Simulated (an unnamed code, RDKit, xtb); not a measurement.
**Solving Si2NH4ICl, step by step**

Task: start from the formula Si2NH4ICl (odd number of electrons), draw up candidate structures, narrow them down in stages, and characterise the one that lies lowest at 298.15 K.

Plan: many cheap relaxations first (GFN2-xTB), then density-functional screening, relaxation at PBE0-D3(BJ)/def2-SVP, vibrations and a final energy. The numbers are computed, not measured.

2 further runs of the same task are left out: 2 set aside as unsound or not needed.

### Step 1. Drawing up candidates

All bonding patterns within simple valence rules are listed by program: one Lewis structure each, at most two rings and one unusual centre or charged pair. O–O, O–halogen and N–halogen bonds and N–N–N chains are not drawn. That gives 25 candidates.

c084 [SiH3][N][Si@H](Cl)I; c103 [NH][Si@]([SiH3])(Cl)I; c107 N[Si](I)[SiH2]Cl; c116 Cl[SiH][NH2+][SiH-]I; c156 N[Si@]([SiH2])(Cl)I; c166 [NH3+][Si-](Cl)[SiH]I; c249 [NH][Si@H](I)[SiH2]Cl; c410 N[Si@H](Cl)[SiH]I; c484 [SiH2-][NH2+][Si](Cl)I; c571 Cl[SiH]N[SiH2]I; c603 [NH3+][Si@-](=[SiH])(Cl)I; c637 [NH3+][Si-](I)[SiH]Cl; c678 N[SiH2][Si](Cl)I; c729 [NH3+][Si@H-](Cl)=[Si]I; c751 [NH3+][Si@H-](I)=[Si]Cl; c781 Cl[SiH2][N][SiH2]I; c811 N[Si@H](I)[SiH]Cl; c823 N[SiH][Si@H](Cl)I; c853 [SiH3]N[Si](Cl)I; c904 [SiH2]N[Si@H](Cl)I; c935 [NH][SiH2][Si@H](Cl)I; c936 Cl[SiH2]N[SiH]I; c956 N[Si](Cl)[SiH2]I; c958 [NH3+][SiH-][Si](Cl)I; c979 [NH][Si@H](Cl)[SiH2]I.

Candidates are built by distance geometry, with a force field where one applies, in up to four conformers (letters a to d). 3 starts with atoms placed at random are added, to find patterns that the rules miss.

### Step 2. First filter: tight binding

All 64 starts are relaxed the same way. One of them, c958b (enumerated, embedded by distance geometry and MMFF94), in full:

Input file start.xyz:

```xyz
9
c958b
Cl    -2.638286    -0.503710    -2.260226
I      0.429473    -1.886652    -3.572437
N      0.190331    -0.851610     0.320886
Si     0.241913     0.575813    -0.751913
Si    -0.788165     0.139652    -2.874128
H     -0.784012    -1.093789     0.389240
H      0.631927    -0.634932     1.169485
H      0.643335    -1.603135    -0.196244
H      1.706496     0.785087    -0.968560
```

Launch:

```console
$ xtb start.xyz --gfn 2 --opt --uhf 1
```

The log of the run, shortened:

```text
* xtb version 6.7.1
[...]
          :  # basis functions                  48          :
[...]
          :  # electrons                        31          :
[...]
          :  Hamiltonian                  GFN2-xTB          :
[...]
          :  net charge                          0          :
          :  unpaired electrons                  1          :
[...]
   *** convergence criteria satisfied after 18 iterations ***
[...]
   *** GEOMETRY OPTIMIZATION CONVERGED AFTER 67 ITERATIONS ***
[...]
   *** convergence criteria satisfied after 3 iterations ***
[...]
         ::                     SUMMARY                     ::
         :::::::::::::::::::::::::::::::::::::::::::::::::::::
         :: total energy             -16.783574110871 Eh    ::
         :: gradient norm              0.000922968196 Eh/a0 ::
         :: HOMO-LUMO gap              1.727034974318 eV    ::
         ::.................................................::
         :: SCC energy               -16.862456167195 Eh    ::
         :: -> isotropic ES            0.045144501456 Eh    ::
         :: -> anisotropic ES         -0.017717587682 Eh    ::
         :: -> anisotropic XC         -0.023979530310 Eh    ::
         :: -> dispersion             -0.009813075389 Eh    ::
         :: repulsion energy           0.078882056324 Eh    ::
         :: add. restraining           0.000000000000 Eh    ::
         :: total charge               0.000000000000 e     ::
         :::::::::::::::::::::::::::::::::::::::::::::::::::::
[...]
        16        1.0000           -0.2924939              -7.9592 (HOMO)
        17                         -0.2290266              -6.2321 (LUMO)
[...]
     #   Z          covCN         q      C6AA      α(0)
     1  17 Cl       0.817    -0.418   112.724    16.242
     2  53 I        0.881    -0.364   399.617    34.509
     3   7 N        3.271    -0.366    29.417     8.056
     4  14 Si       2.569     0.310   183.983    29.761
     5  14 Si       2.600     0.384   180.451    29.487
     6   1 H        0.860     0.189     1.162     1.689
     7   1 H        0.860     0.194     1.138     1.671
     8   1 H        0.862     0.206     1.077     1.626
     9   1 H        0.909    -0.135     6.955     4.125
[...]
     #   Z sym  total        # sym  WBO       # sym  WBO       # sym  WBO
 ---------------------------------------------------------------------------
     1  17 Cl   0.977 --     5 Si   0.915
     2  53 I    1.085 --     5 Si   0.961
     3   7 N    3.331 --     6 H    0.968     7 H    0.961     8 H    0.937
                             4 Si   0.422
     4  14 Si   2.658 --     5 Si   1.221     9 H    0.926     3 N    0.422
     5  14 Si   3.146 --     4 Si   1.221     2 I    0.961     1 Cl   0.915
     6   1 H    0.964 --     3 N    0.968
     7   1 H    0.962 --     3 N    0.961
     8   1 H    0.958 --     3 N    0.937
     9   1 H    0.982 --     4 Si   0.926
 ---------------------------------------------------------------------------
[...]
molecular dipole:
                 x           y           z       tot (Debye)
 q only:        2.800       0.411       1.816
   full:        2.433       1.121       0.641       7.001
molecular quadrupole (traceless):
[...]
          | TOTAL ENERGY              -16.783574110871 Eh   |
          | GRADIENT NORM               0.000922968196 Eh/α |
          | HOMO-LUMO GAP               1.727034974318 eV   |
           -------------------------------------------------
[...]
```

### Step 3. What the search left

64 of the 64 relaxations converged; 5 ended on a minimum already found. 59 distinct structures remain, the lowest 22 here:

```csv
label,start,SMILES after,spin,energy (kcal/mol)
c936b,drawn,Cl[SiH2]N[SiH]I,doublet,0.0
c936c,drawn,Cl[SiH2]N[SiH]I,doublet,0.5
c936a,drawn,Cl[SiH2]N[SiH]I,doublet,0.5
c571b,drawn,Cl[SiH]N[SiH2]I,doublet,2.1
c853c,drawn,[SiH3]N[Si](Cl)I,doublet,2.2
c853a,drawn,[SiH3]N[Si](Cl)I,doublet,2.5
c853b,drawn,[SiH3]N[Si](Cl)I,doublet,2.7
c571a,drawn,Cl[SiH]N[SiH2]I,doublet,3.0
c571c,drawn,Cl[SiH]N[SiH2]I,doublet,3.1
c904c,drawn,[SiH2]N[Si@H](Cl)I,doublet,5.9
c904b,drawn,[SiH2]N[Si@H](Cl)I,doublet,6.2
c904a,drawn,[SiH2]N[Si@H](Cl)I,doublet,7.3
c781b,drawn,Cl[SiH2][N][SiH2]I,doublet,9.2
c781c,drawn,Cl[SiH2][N][SiH2]I,doublet,9.2
c781a,drawn,Cl[SiH2][N][SiH2]I,doublet,10.1
c084b,drawn,[SiH3][N][Si@H](Cl)I,doublet,13.1
c084c,drawn,[SiH3][N][Si@H](Cl)I,doublet,13.3
c084a,drawn,[SiH3][N][Si@H](Cl)I,doublet,13.3
c107a,drawn,N[Si](I)[SiH2]Cl,doublet,18.2
c956a,drawn,N[Si](Cl)[SiH2]I,doublet,18.6
c678a,drawn,N[SiH2][Si](Cl)I,doublet,18.9
c678c,drawn,N[SiH2][Si](Cl)I,doublet,19.8
```

GFN2-xTB has no spin polarisation, so it can't rank spin states and is rough for open shells.

### Step 4. Screening with a density functional

A choice of the minima (the low ones first, few conformers of a pattern, up to a cap) and the lowest that fell apart get a single point at r2SCAN-D4/def2-SVP on the tight-binding geometry, and one at HF/STO-3G for comparison. Within 25 kcal/mol but not screened, among others: c936a, c853b, c571c, c904a, c781a, c084a, c410a, c484b, c811a, c678b and 5 more. The first, c936b:

Input file input.yaml:

```yaml
crystal:
  periodic: [false, false, false]
  atoms:
    - {symbol: Cl, position_ang: [-1.606323, -1.983484, -0.351311]}
    - {symbol: I, position_ang: [3.059227, 1.483327, -0.257997]}
    - {symbol: "N", position_ang: [-0.249680, 0.672688, -0.412270]}
    - {symbol: Si, position_ang: [0.153864, -1.007145, -0.268624]}
    - {symbol: Si, position_ang: [0.676865, 2.087004, -0.040201]}
    - {symbol: H, position_ang: [0.976618, -1.416380, -1.400751]}
    - {symbol: H, position_ang: [0.783973, -1.241607, 1.023536]}
    - {symbol: H, position_ang: [-1.206591, 0.866452, -0.662158]}
    - {symbol: H, position_ang: [0.359509, 3.081179, -1.063206]}
basis:
  gaussian:
    orbitals: def2-SVP
total_charge: 0
magnetization:
  spin_polarized: true
  initial_magnetization: 1
hamiltonian:
  xc: r2scan
  dispersion: d4
scf:
  lower_state_search: off
```

Launch:

```console
$ dft run input.yaml --threads 2 --pin off --max-ram 4350MiB --events-out events.jsonl --progress --plain --runs-dir runs
```

The log of the run, shortened:

```text
Warning: RAYON_NUM_THREADS=2 ignored (pool sized by the plan → 2); use --threads N
Functional definition: r2SCAN
  name "r2SCAN"
[...]
1307 factors; their error is unknown
[...]
mean field -37926.44219756 eV, -1393.7710432946 hartree, gradient 3.8e-6 eV, S^2 0.753139; 0 other end points of the search recorded, 0 dependent functions left out
reference -37926.44220876 eV, -1393.7710437061 hartree; 41, 40 occupied and 73, 74 virtual orbitals, 1307 factors
Total energy: -37926.52139122 eV, -1393.7739536079 hartree
Checks for a lower state left out: stability, starts, cluster_reference, orbital_swaps, neighbouring_geometries, increment
```

It took 16 s on 2 threads of Intel Xeon at 2.50GHz (Skylake/Cascade Lake), shared host.

Relative energies in kcal/mol, each column from its lowest structure that stays in one piece:

```csv
label,SMILES,spin,GFN2-xTB,HF/STO-3G,r2SCAN-D4/def2-SVP
c853c,[SiH3]N[Si](Cl)I,doublet,2.2,0.4,0.0
c936c,Cl[SiH2]N[SiH]I,doublet,0.5,1.1,0.1
c853a,[SiH3]N[Si](Cl)I,doublet,2.5,0.0,0.3
c936b,Cl[SiH2]N[SiH]I,doublet,0.0,4.5,1.3
c571b,Cl[SiH]N[SiH2]I,doublet,2.1,6.4,4.8
c571a,Cl[SiH]N[SiH2]I,doublet,3.0,6.0,4.9
c904c,[SiH2]N[Si@H](Cl)I,doublet,5.9,14.2,5.1
c904b,[SiH2]N[Si@H](Cl)I,doublet,6.2,14.0,5.6
c107a,N[Si](I)[SiH2]Cl,doublet,18.2,13.8,12.1
c678c,N[SiH2][Si](Cl)I,doublet,19.8,13.7,12.1
c956a,N[Si](Cl)[SiH2]I,doublet,18.6,13.8,12.6
c678a,N[SiH2][Si](Cl)I,doublet,18.9,14.3,13.4
c781c,Cl[SiH2][N][SiH2]I,doublet,9.2,13.7,23.5
c781b,Cl[SiH2][N][SiH2]I,doublet,9.2,13.7,23.7
c084b,[SiH3][N][Si@H](Cl)I,doublet,13.1,16.8,24.2
c084c,[SiH3][N][Si@H](Cl)I,doublet,13.3,16.5,24.6
c484a,Cl[Si]I.N[SiH2],doublet,47.1,33.4,32.8
```

Measured from c853c, GFN2-xTB misplaces c781b by 17 kcal/mol against r2SCAN-D4/def2-SVP, so minima dropped on its energies alone could hide the lowest isomer.

### Step 5. Relaxing the best candidates

6 candidates are relaxed at PBE0-D3(BJ)/def2-SVP (chosen among the lowest in one piece). The first, c853c:

Input file input.yaml:

```yaml
basis:
  gaussian:
    orbitals: def2-SVP
crystal:
  periodic: [false, false, false]
  atoms:
    - {symbol: Cl, position_ang: [0.312053, 3.477062, 0.708377]}
    - {symbol: I, position_ang: [-1.659646, 1.554205, 3.208018]}
    - {symbol: "N", position_ang: [-1.019053, 0.868473, -0.068236]}
    - {symbol: Si, position_ang: [0.339801, 0.487778, -1.099844]}
    - {symbol: Si, position_ang: [-1.318546, 2.288117, 0.856423]}
    - {symbol: H, position_ang: [-0.012615, -0.793481, -1.697839]}
    - {symbol: H, position_ang: [1.535956, 0.406685, -0.263481]}
    - {symbol: H, position_ang: [0.468581, 1.557696, -2.087780]}
    - {symbol: H, position_ang: [-1.748468, 0.175050, -0.029351]}
magnetization:
  spin_polarized: true
  initial_magnetization: 1
hamiltonian:
  xc: {name: PBE0}
  dispersion: d3bj
relax:
  f_tol: 0.003
```

Launch:

```console
$ dft run input.yaml --threads 2 --pin off --max-ram 4350MiB --events-out events.jsonl --progress --plain --runs-dir runs
```

The log of the run, shortened:

```text
Warning: RAYON_NUM_THREADS=2 ignored (pool sized by the plan → 2); use --threads N
[...]
Functional definition: PBE0
  name "PBE0"
[...]
1271 factors; integrals over basis functions are off by at most 4.0e-4 eV
[...]
mean field -37914.12490907 eV, -1393.3183912914 hartree, gradient 6.0e-6 eV, S^2 0.753116; 0 other end points of the search recorded, 0 dependent functions left out
[...]
reference -37914.12493705 eV, -1393.3183923198 hartree; 41, 40 occupied and 73, 74 virtual orbitals, 1271 factors
relax step   1: F+E_penalty+E_count = -37914.43685741 eV  Δ(F+E_penalty+E_count) = +0.000e0 eV  max|allowed force component| = 8.993e-1 eV/Å  Δτ_max = 0.0000 Å  (33 SCF iters, accepted)
[...]
relax step   4: F+E_penalty+E_count = -37914.54558966 eV  Δ(F+E_penalty+E_count) = -1.211e-3 eV  max|allowed force component| = 1.548e-1 eV/Å  Δτ_max = 0.0098 Å  (29 SCF iters, accepted)
[...]
Total energy: -37914.54754074 eV, -1393.3339227187 hartree
Atom 0 at     0.378783     3.403664     0.715977 Å, force    -0.000856     0.000153    -0.000146 eV/Å
Atom 1 at    -1.799375     1.672798     3.272562 Å, force    -0.000447     0.000085     0.000080 eV/Å
Atom 2 at    -1.030064     0.852493    -0.033284 Å, force     0.001099    -0.000070    -0.001462 eV/Å
Atom 3 at     0.330377     0.520446    -1.107794 Å, force    -0.002445    -0.000828    -0.000303 eV/Å
Atom 4 at    -1.347837     2.257591     0.904393 Å, force     0.002082     0.001755     0.001746 eV/Å
Atom 5 at     0.010858    -0.780716    -1.764648 Å, force     0.000371    -0.000091    -0.000098 eV/Å
Atom 6 at     1.610375     0.398690    -0.353528 Å, force    -0.000303     0.000382     0.000870 eV/Å
Atom 7 at     0.472061     1.582663    -2.143462 Å, force     0.000058     0.000042     0.000175 eV/Å
Atom 8 at    -1.727115     0.113956     0.036071 Å, force     0.000441    -0.001429    -0.000863 eV/Å
Dipole moment:    -0.164129    -0.299884    -0.292680 e Å
```

Run time: 4.6 min. Hardware: 2 threads of Intel Xeon at 2.50GHz (Skylake/Cascade Lake), shared host; peak memory 0.47 GiB.

Energy change by step (eV): 0.0000, -0.0847, -0.1075, -0.1087, -0.1096, -0.1099, -0.1091, -0.1103, -0.1104, -0.1106, -0.1106, -0.1106, -0.1107.

After the run. Bond lengths: N3–Si4 1.765 Å, Cl1–Si5 2.081 Å, I2–Si5 2.481 Å, N3–Si5 1.719 Å, Si4–H6 1.492 Å, Si4–H7 1.491 Å, Si4–H8 1.490 Å, N3–H9 1.018 Å. Some angles: Si4–N3–Si5 128.9°, Cl1–Si5–I2 111.5°, Cl1–Si5–N3 104.3°, I2–Si5–N3 111.2°, N3–Si4–H6 105.5°, N3–Si4–H7 111.7°, N3–Si4–H8 111.2°, Si4–N3–H9 115.6°, Si5–N3–H9 115.4°, H6–Si4–H7 109.6°.

### Step 6. The relaxed candidates

```csv
label,spin,r2SCAN-D4/def2-SVP (kcal/mol),"PBE0-D3(BJ)/def2-SVP, relaxed (kcal/mol)",time
c936c,doublet,0.1,0.0,6.6 min
c936b,doublet,1.3,0.8,7.1 min
c853c,doublet,0.0,0.9,4.6 min
c853a,doublet,0.3,1.4,7.5 min
c571b,doublet,4.8,3.1,10 min
c571a,doublet,4.9,3.2,6.6 min
```

c936c: Bond lengths: Cl1–Si4 2.073 Å, N3–Si4 1.736 Å, I2–Si5 2.469 Å, N3–Si5 1.737 Å, Si4–H6 1.486 Å, Si4–H7 1.484 Å, N3–H8 1.019 Å, Si5–H9 1.499 Å. Some angles: Cl1–Si4–N3 112.1°, Si4–N3–Si5 128.1°, I2–Si5–N3 111.4°, Cl1–Si4–H6 106.9°, Cl1–Si4–H7 107.5°, N3–Si4–H6 108.8°, N3–Si4–H7 108.2°, Si4–N3–H8 115.7°, Si5–N3–H8 115.8°, I2–Si5–H9 109.0°.

c936b: Bond lengths: Cl1–Si4 2.072 Å, N3–Si4 1.736 Å, I2–Si5 2.471 Å, N3–Si5 1.738 Å, Si4–H6 1.485 Å, Si4–H7 1.484 Å, N3–H8 1.019 Å, Si5–H9 1.499 Å. Some angles: Cl1–Si4–N3 111.4°, Si4–N3–Si5 127.7°, I2–Si5–N3 112.2°, Cl1–Si4–H6 106.5°, Cl1–Si4–H7 108.5°, N3–Si4–H6 110.2°, N3–Si4–H7 107.2°, Si4–N3–H8 116.7°, Si5–N3–H8 115.3°, I2–Si5–H9 108.3°.

c853c: Bond lengths: N3–Si4 1.765 Å, Cl1–Si5 2.081 Å, I2–Si5 2.481 Å, N3–Si5 1.719 Å, Si4–H6 1.492 Å, Si4–H7 1.491 Å, Si4–H8 1.490 Å, N3–H9 1.018 Å. Some angles: Si4–N3–Si5 128.9°, Cl1–Si5–I2 111.5°, Cl1–Si5–N3 104.3°, I2–Si5–N3 111.2°, N3–Si4–H6 105.5°, N3–Si4–H7 111.7°, N3–Si4–H8 111.2°, Si4–N3–H9 115.6°, Si5–N3–H9 115.4°, H6–Si4–H7 109.6°.

c853a: Bond lengths: N3–Si4 1.758 Å, Cl1–Si5 2.080 Å, I2–Si5 2.482 Å, N3–Si5 1.721 Å, Si4–H6 1.490 Å, Si4–H7 1.493 Å, Si4–H8 1.492 Å, N3–H9 1.019 Å. Some angles: Si4–N3–Si5 128.4°, Cl1–Si5–I2 111.7°, Cl1–Si5–N3 105.8°, I2–Si5–N3 110.2°, N3–Si4–H6 107.5°, N3–Si4–H7 112.0°, N3–Si4–H8 108.6°, Si4–N3–H9 117.1°, Si5–N3–H9 114.5°, H6–Si4–H7 109.5°.

### Step 7. Are they minima? Harmonic frequencies

The lowest few in one piece go on as finalists (c853a, c571b, c571a drop out). Harmonic vibrations at PBE0-D3(BJ)/def2-SVP test each finalist and give the zero-point energy and the thermal terms. The first, c936c:

Input file input.yaml:

```yaml
crystal:
  periodic: [false, false, false]
  atoms:
    - {symbol: Cl, position_ang: [-2.847076, -3.966368, -0.917900]}
    - {symbol: I, position_ang: [2.274235, -0.419804, 1.101798]}
    - {symbol: N, position_ang: [-0.350807, -2.659376, 0.522929]}
    - {symbol: Si, position_ang: [-2.083683, -2.753207, 0.579082]}
    - {symbol: Si, position_ang: [0.633715, -1.537968, -0.366123]}
    - {symbol: H, position_ang: [-2.489937, -3.356698, 1.874875]}
    - {symbol: H, position_ang: [-2.629150, -1.389135, 0.370967]}
    - {symbol: H, position_ang: [0.147612, -3.422103, 0.978440]}
    - {symbol: H, position_ang: [-0.312176, -0.511521, -0.911771]}
basis:
  gaussian: {orbitals: def2-SVP}
magnetization: {spin_polarized: true, initial_magnetization: 1}
hamiltonian: {xc: pbe0, dispersion: d3bj}
scf: {lower_state_search: "off"}
phonons: {}
```

Launch:

```console
$ dft run input.yaml --threads 2 --pin off --max-ram 4350MiB --events-out events.jsonl --progress --plain --runs-dir runs
```

The log of the run, shortened:

```text
Warning: RAYON_NUM_THREADS=2 ignored (pool sized by the plan → 2); use --threads N
[... 2 set-up lines as earlier in the session ...]
[...]
1270 factors; integrals over basis functions are off by at most 4.2e-4 eV
[...]
mean field -37914.29941099 eV, -1393.3248041188 hartree, gradient 3.3e-6 eV, S^2 0.752382; 0 other end points of the search recorded, 0 dependent functions left out
[...]
reference -37914.29943906 eV, -1393.3248051505 hartree; 41, 40 occupied and 73, 74 virtual orbitals, 1270 factors
[...]
1270 factors; integrals over basis functions are off by at most 4.2e-4 eV
mean field -37914.29934797 eV, -1393.3248018028 hartree, gradient 1.1e-6 eV, S^2 0.752382; 0 other end points of the search recorded, 0 dependent functions left out
[...]
reference -37914.29937604 eV, -1393.3248028344 hartree; 41, 40 occupied and 73, 74 virtual orbitals, 1270 factors
[...]
Atom 2 at    -0.350807    -2.659376     0.522929 Å, force    -0.000469    -0.002910     0.002713 eV/Å
Atom 3 at    -2.083683    -2.753207     0.579082 Å, force    -0.001306     0.000373     0.002976 eV/Å
Atom 4 at     0.633715    -1.537968    -0.366123 Å, force     0.002138     0.002224    -0.001531 eV/Å
Atom 5 at    -2.489937    -3.356698     1.874875 Å, force    -0.000063     0.000471    -0.000746 eV/Å
Atom 6 at    -2.629150    -1.389135     0.370967 Å, force     0.000435    -0.000794    -0.000805 eV/Å
Atom 7 at     0.147612    -3.422103     0.978440 Å, force     0.000363     0.001657    -0.001362 eV/Å
Atom 8 at    -0.312176    -0.511521    -0.911771 Å, force    -0.000035    -0.000563     0.000298 eV/Å
Dipole moment:    -0.048967    -0.123372     0.152610 e Å
Vibrations: 25.95 34.52 102.84 186.63 254.97 357.20 490.68 547.23 574.80 611.91 699.16 754.33 832.12 898.25 929.45 944.32 1194.74 2191.95 2271.04 2290.32 3602.28 cm⁻¹, zero-point energy 1.227115 eV
Checks for a lower state left out: stability, starts, cluster_reference, orbital_swaps, neighbouring_geometries, increment
```

It took 8.1 min on 2 threads of Intel Xeon at 2.50GHz (Skylake/Cascade Lake), shared host; peak memory 0.41 GiB.

### Step 8. Zero-point energy and free-energy terms

At 298.15 K and 1 atm, ideal gas, rigid rotor and harmonic oscillator:

```csv
label,SMILES,spin,point group,lowest mode (cm⁻¹),zero-point (kcal/mol),G − E (kcal/mol)
c936c,Cl[SiH2]N[SiH]I,doublet,C1,26,28.3,4.4
c936b,Cl[SiH2]N[SiH]I,doublet,C1,23,28.1,4.2
c853c,[SiH3]N[Si](Cl)I,doublet,C1,49,28.0,4.5
```

Chiral structures get −RT ln 2 for their mirror image.

### Step 9. Last filter: a higher level

Single points at CCSD(T)/def2-SVP + MP2/def2-TZVPP - MP2/def2-SVP on the refined geometries decide the order.

c936c, CCSD(T)/def2-SVP:

Input file input.yaml:

```yaml
basis:
  gaussian:
    orbitals: def2-SVP
crystal:
  periodic: [false, false, false]
  atoms:
    - symbol: Cl
      position_ang: [-2.847076, -3.966368, -0.917900]
    - symbol: I
      position_ang: [2.274235, -0.419804, 1.101798]
    - symbol: N
      position_ang: [-0.350807, -2.659376, 0.522929]
    - symbol: Si
      position_ang: [-2.083683, -2.753207, 0.579082]
    - symbol: Si
      position_ang: [0.633715, -1.537968, -0.366123]
    - symbol: H
      position_ang: [-2.489937, -3.356698, 1.874875]
    - symbol: H
      position_ang: [-2.629150, -1.389135, 0.370967]
    - symbol: H
      position_ang: [0.147612, -3.422103, 0.978440]
    - symbol: H
      position_ang: [-0.312176, -0.511521, -0.911771]
magnetization:
  spin_polarized: true
  initial_magnetization: 1
correlation:
  method: ccsd_t
  frozen_orbitals: {"N": 1, H: 0, I: 4, Si: 5, Cl: 5}
scf:
  omitted_lower_state_checks: [cluster_reference]
```

Launch:

```console
$ dft run input.yaml --threads 2 --pin off --max-ram 4350MiB --events-out events.jsonl --progress --plain --runs-dir runs
```

The log of the run, shortened:

```text
Warning: RAYON_NUM_THREADS=2 ignored (pool sized by the plan → 2); use --threads N
Functional definition: HF
  name "HF"
[...]
1174 factors; integrals over basis functions are off by at most 1.1e-3 eV
[...]
mean field -37838.52583582 eV, -1390.5401765924 hartree, gradient 1.2e-6 eV, S^2 0.755891; 0 other end points of the search recorded, 0 dependent functions left out
20 core orbitals not correlated: weight in the atoms' cores, before any rotation towards them, 1.000 or more for the frozen orbitals, at most 0.000 for the correlated occupied ones
reference -37838.52583582 eV, -1390.5401765924 hartree; 21, 20 occupied and 73, 74 virtual orbitals, 1174 factors
second order -16.03990387 eV of doubles, -0.00000000 eV of singles
cycle   1  -16.94499826 eV  change   -9.1e-1 eV  update   9.7e-2
[...]
cycle  10  -17.47384399 eV  change    2.4e-5 eV  update   2.7e-5
perturbative correction -0.46236852 eV, -0.0169917296 hartree
Total energy: -37856.46204833 eV, -1391.1993202446 hartree
Checks for a lower state left out: cluster_reference
```

Run time: 98 s. Hardware: 2 threads of Intel Xeon at 2.50GHz (Skylake/Cascade Lake), shared host; peak memory 1.3 GiB.

(Part 1 of 2 ends here.)
